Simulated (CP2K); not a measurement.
# C2H5Ga (GaH2(vinyl)), step by step

Aim: a geometry optimisation (GFN1-xTB), then vibrational wavenumbers of C2H5Ga (GaH2(vinyl)). 

Program for the calculation: CP2K 2026.2.

1 further run of the same task is left out (set aside as unsound or not needed).

### 1 The molecule

The species is C2H5Ga (8 atoms), meant as a singlet with charge 0. SMILES: `[H][Ga]([H])[CH]=C`. All atoms were displaced at random from a relaxed shape. The run starts from this shape.

Bond lengths: Ga1–C4 2.006 Å, C4–C5 1.352 Å, Ga1–H2 1.544 Å, Ga1–H3 1.657 Å, C4–H6 1.035 Å, C5–H7 1.054 Å, C5–H8 1.129 Å. Angles: Ga1–C4–C5 112.6°, Ga1–C4–H6 127.3°, C5–C4–H6 119.8°, H2–Ga1–C4 128.4°, H3–Ga1–C4 118.2°, C4–C5–H7 120.0°, C4–C5–H8 120.1°, H2–Ga1–H3 113.4°, H7–C5–H8 119.9°.

### 2 A structure relaxation at GFN1-xTB (run 1)

Contents of mol.inp:

```
&FORCE_EVAL
  METHOD Quickstep
  &DFT
    &QS
      METHOD XTB
      EPS_DEFAULT 1.0E-10
      &XTB
        GFN_TYPE TBLITE
        &TBLITE
          METHOD GFN1
        &END TBLITE
        CHECK_ATOMIC_CHARGES F
      &END XTB
    &END QS
    &POISSON
      PERIODIC NONE
      POISSON_SOLVER ANALYTIC
    &END POISSON
    &SCF
      SCF_GUESS ATOMIC
      EPS_SCF 1.0E-07
      MAX_SCF 150
      ADDED_MOS 4
      &DIAGONALIZATION
        ALGORITHM STANDARD
      &END DIAGONALIZATION
      &MIXING
        METHOD DIRECT_P_MIXING
        ALPHA 0.4
      &END MIXING
      &SMEAR ON
        METHOD FERMI_DIRAC
        ELECTRONIC_TEMPERATURE [K] 300
      &END SMEAR
    &END SCF
    &PRINT
      &MOMENTS
        PERIODIC F
        REFERENCE COM
        MAX_MOMENT 1
      &END MOMENTS
      &MULLIKEN OFF
      &END MULLIKEN
      &HIRSHFELD OFF
      &END HIRSHFELD
    &END PRINT
  &END DFT
  &SUBSYS
    &CELL
      ABC 19.5 20.1 18.3
      PERIODIC NONE
    &END CELL
    &COORD
      SCALED T
      Ga   0.53016826   0.54503627   0.48368740
      H    0.58950441   0.57191841   0.43625079
      H    0.49555779   0.60217368   0.53758145
      C    0.48941667   0.45338463   0.48424784
      C    0.43754000   0.44713602   0.53278751
      H    0.50637697   0.41215095   0.45559145
      H    0.42159477   0.48856209   0.56374921
      H    0.41049559   0.39782632   0.53935161
    &END COORD
  &END SUBSYS
&END FORCE_EVAL

&MOTION
  &GEO_OPT
    OPTIMIZER LBFGS
    MAX_ITER 100
    MAX_FORCE 1.0E-04
    RMS_FORCE 6.7E-05
  &END GEO_OPT
  &PRINT
    &TRAJECTORY
      &EACH
        GEO_OPT 1
      &END EACH
    &END TRAJECTORY
    &FORCES ON
      &EACH
        GEO_OPT 1
      &END EACH
    &END FORCES
    &RESTART OFF
    &END RESTART
    &RESTART_HISTORY OFF
    &END RESTART_HISTORY
  &END PRINT
&END MOTION

&GLOBAL
  PROJECT_NAME mol
  RUN_TYPE GEO_OPT
  PRINT_LEVEL LOW
&END GLOBAL
```

Run with:

```bash
$ OMP_NUM_THREADS=1 cp2k.psmp mol.inp > mol.out
```

Standard output:

```text
CP2K| version string:                                       CP2K version 2026.2
[...]
 GLOBAL| Method name                                                        CP2K
[...]
 GLOBAL| Run type                                                        GEO_OPT
[...]
                             - Atoms:                                          8
[...]
                             - Spherical basis functions:                     27
[...]
 Number of electrons:                                                         16
[...]
  *** SCF run converged in    12 steps ***
[...]
 ENERGY| Total FORCE_EVAL ( QS ) energy [hartree]             -8.175898580223887
[...]
 OPT| Step number                                                              1
[...]
 OPT| Total energy [hartree]                                       -8.1810193249
[...]
 OPT| Step number                                                             25
[...]
 OPT| Total energy [hartree]                                       -8.1857670579
[...]
 OPT| Step number                                                             26
[...]
 OPT| Total energy [hartree]                                       -8.1857671084
[...]
 ***                    GEOMETRY OPTIMIZATION COMPLETED                      ***
[...]
  *** SCF run converged in     1 steps ***
[...]
  Fermi energy:                                                -0.29361253838223
[...]
 TB_DIPOLE| Moment [Debye]         -0.13067127      -0.15879496       0.06158360
 TB_DIPOLE| Derivative [a.u.]       0.00000000       0.00000000       0.00000000
 ENERGY| Total FORCE_EVAL ( QS ) energy [hartree]             -8.185767108408569
[...]
```

Wall time 0.68 s (1 thread of Arm Neoverse V2, shared host).

Steps, from the record of the run:

| step | energy from the first frame kept (eV) | largest force (eV/Å) |
| --- | --- | --- |
| 1 | 0.0000 | 1.1242 |
| 3 | -0.0498 | 0.6701 |
| 5 | -0.0770 | 0.2599 |
| 7 | -0.0971 | 0.2513 |
| 9 | -0.1038 | 0.1466 |
| 11 | -0.1072 | 0.2042 |
| 13 | -0.1157 | 0.1783 |
| 15 | -0.1254 | 0.3504 |
| 17 | -0.1283 | 0.1282 |
| 19 | -0.1290 | 0.0325 |
| 21 | -0.1291 | 0.0214 |
| 23 | -0.1292 | 0.0186 |
| 25 | -0.1292 | 0.0075 |
| 27 | -0.1292 | 0.0029 |

After the run. Bond lengths: Ga1–C4 2.004 Å, C4–C5 1.337 Å, Ga1–H2 1.557 Å, Ga1–H3 1.557 Å, C4–H6 1.097 Å, C5–H7 1.088 Å, C5–H8 1.088 Å. Angles: Ga1–C4–C5 125.2°, Ga1–C4–H6 120.0°, C5–C4–H6 114.8°, H2–Ga1–C4 120.2°, H3–Ga1–C4 119.8°, C4–C5–H7 122.7°, C4–C5–H8 123.0°, H2–Ga1–H3 120.0°, H7–C5–H8 114.3°.

### 3 Vibrational wavenumbers at GFN1-xTB (run 2)

Contents of molecule.xyz:

```xyz
8

Ga    10.348711    11.068519     8.865551
H     11.536835    11.331639     7.894599
H      9.801790    12.221294     9.757645
C      9.516843     9.248680     8.970085
C      8.490853     8.914798     9.758989
H      9.901377     8.432749     8.345734
H      8.011056     9.623724    10.430420
H      8.065298     7.914184     9.785401
```

Contents of cp2k_ase.py:

```python
import numpy as np
from ase.io import read
from ase.calculators.cp2k import CP2K
from ase.vibrations import Vibrations
from ase.thermochemistry import IdealGasThermo

atoms = read("molecule.xyz")
atoms.set_cell([19.5, 20.3, 18.5])
atoms.center()
inp = """
&FORCE_EVAL
 METHOD QUICKSTEP
 &DFT
  CHARGE 0
  MULTIPLICITY 1
  &QS
   METHOD XTB
   EPS_DEFAULT 1.0E-10
   &XTB
    GFN_TYPE TBLITE
    &TBLITE
     METHOD GFN1
    &END TBLITE
    CHECK_ATOMIC_CHARGES F
   &END XTB
  &END QS
  &POISSON
   PERIODIC NONE
   POISSON_SOLVER ANALYTIC
  &END POISSON
  &SCF
   SCF_GUESS ATOMIC
   EPS_SCF 1.0E-08
   MAX_SCF 150
   ADDED_MOS 4
   &DIAGONALIZATION
    ALGORITHM STANDARD
   &END DIAGONALIZATION
   &MIXING
    METHOD DIRECT_P_MIXING
    ALPHA 0.4
   &END MIXING
   &SMEAR ON
    METHOD FERMI_DIRAC
    ELECTRONIC_TEMPERATURE [K] 300
   &END SMEAR
  &END SCF
  &PRINT
   &MOMENTS
    PERIODIC F
    REFERENCE COM
    MAX_MOMENT 1
   &END MOMENTS
   &MULLIKEN OFF
   &END MULLIKEN
   &HIRSHFELD OFF
   &END HIRSHFELD
  &END PRINT
 &END DFT
 &SUBSYS
 &END SUBSYS
&END FORCE_EVAL
"""
calc = CP2K(command="cp2k.psmp -s", label="calc", inp=inp, basis_set=None, basis_set_file=None, potential_file=None, pseudo_potential=None, xc=None, cutoff=None, max_scf=None, charge=None, uks=False,
            force_eval_method=None, print_level="LOW", poisson_solver=None, stress_tensor=False)
atoms.calc = calc
energy = atoms.get_potential_energy()
print(f"energy {energy:.6f} eV")
vib = Vibrations(atoms, delta=0.005)
vib.run()
vib.summary()
modes = vib.get_energies()[-18:]
thermo = IdealGasThermo(vib_energies=modes, potentialenergy=energy, atoms=atoms, geometry="nonlinear", symmetrynumber=1, spin=0, ignore_imag_modes=True)
thermo.get_gibbs_energy(temperature=298.15, pressure=101325.0)
```

Run with:

```bash
$ OMP_NUM_THREADS=1 python cp2k_ase.py
```

Standard output:

```text
energy -222.746051 eV
---------------------
  #    meV     cm^-1
---------------------
  0    1.2i      9.7i
  1    0.1i      0.5i
  2    0.0i      0.0i
  3    0.0       0.0
  4    0.0       0.2
  5    0.6       5.1
  6   11.6      93.8
  7   25.2     203.4
  8   42.1     339.6
  9   54.9     443.2
 10   64.2     517.8
 11   67.3     542.6
 12   92.8     748.3
 13  112.8     910.2
 14  121.4     979.3
 15  129.0    1040.1
 16  156.1    1258.7
 17  173.1    1396.5
 18  201.8    1627.9
 19  235.7    1901.2
 20  236.4    1906.4
 21  366.4    2955.3
 22  376.3    3035.0
 23  379.9    3064.3
---------------------
Zero-point energy: 1.424 eV
Enthalpy components at T = 298.15 K:
===============================
Enthalpy components at T = 298.15 K:
===============================
E_pot               -222.746 eV
E_ZPE                  1.424 eV
Cv_trans (0->T)        0.039 eV
Cv_rot (0->T)          0.039 eV
Cv_vib (0->T)          0.071 eV
-------------------------------
U                   -221.175 eV
===============================
(C_v -> C_p)           0.026 eV
-------------------------------
H                   -221.149 eV
===============================

Entropy components at T = 298.15 K and P = 101325.0 Pa:
=================================================
{"":15s}{"S":13s}     {"T*S:13s}
S_trans (1 bar)    0.0017219 eV/K        0.513 eV
S_rot              0.0010392 eV/K        0.310 eV
S_elec             0.0000000 eV/K        0.000 eV
S_vib              0.0004127 eV/K        0.123 eV
S (1 bar -> P)    -0.0000011 eV/K       -0.000 eV
-------------------------------------------------
S                  0.0031726 eV/K        0.946 eV
=================================================

Free energy components at T = 298.15 K and P = 101325.0 Pa:
=======================
    H       -221.149 eV
 -T*S         -0.946 eV
-----------------------
    G       -222.095 eV
=======================
```

calc.out, shortened:

```text
CP2K| version string:                                       CP2K version 2026.2
[...]
 GLOBAL| Method name                                                        CP2K
[...]
 GLOBAL| Run type                                                   ENERGY_FORCE
[...]
 *** WARNING in qs_kind_types.F:2330 :: Information provided in the input ***
 *** file regarding BASIS for KIND <Ga> will be ignored!                  ***
 *** WARNING in qs_kind_types.F:2330 :: Information provided in the input ***
 *** file regarding BASIS for KIND <H> will be ignored!                   ***
 *** WARNING in qs_kind_types.F:2330 :: Information provided in the input ***
 *** file regarding BASIS for KIND <C> will be ignored!                   ***
[...]
  *** SCF run converged in    13 steps ***
[...]
  *** SCF run converged in     9 steps ***
[...]
  Fermi energy:                                                -0.29366379124754
[...]
 TB_DIPOLE| Moment [Debye]         -0.13839336      -0.16123450       0.06496637
 TB_DIPOLE| Derivative [a.u.]       0.00000000       0.00000000       0.00000000
 ENERGY| Total FORCE_EVAL ( QS ) energy [hartree]             -8.185763422039040
[...]
 Number of electrons:                                                         16
[...]
```

Run time: 1.9 s. Hardware: 1 thread of Arm Neoverse V2, shared host.

### 4 What came out

```
                                                                  quantity             value
                                  run 1, GFN1-xTB: total energy at the end       -8.18577 Eh
                run 1, GFN1-xTB: dipole moment (from atomic charges alone)            0.21 D
                               run 2, GFN1-xTB: lowest harmonic wavenumber           94 cm⁻¹
                              run 2, GFN1-xTB: highest harmonic wavenumber         3064 cm⁻¹
                                        run 2, GFN1-xTB: zero-point energy      137.4 kJ/mol
run 2, GFN1-xTB: ideal-gas entropy at 298.15 K (symmetry number 1 as used)  73.2 cal/(mol K)
```

The dipole (run 1, GFN1-xTB) comes from point charges on the atoms alone, without atomic dipoles, so it is partial. The optimisation (run 1, GFN1-xTB) took 26 steps and changed the energy by -0.269 eV. All 18 modes (run 2, GFN1-xTB) are real, so the shape is a minimum at this level.
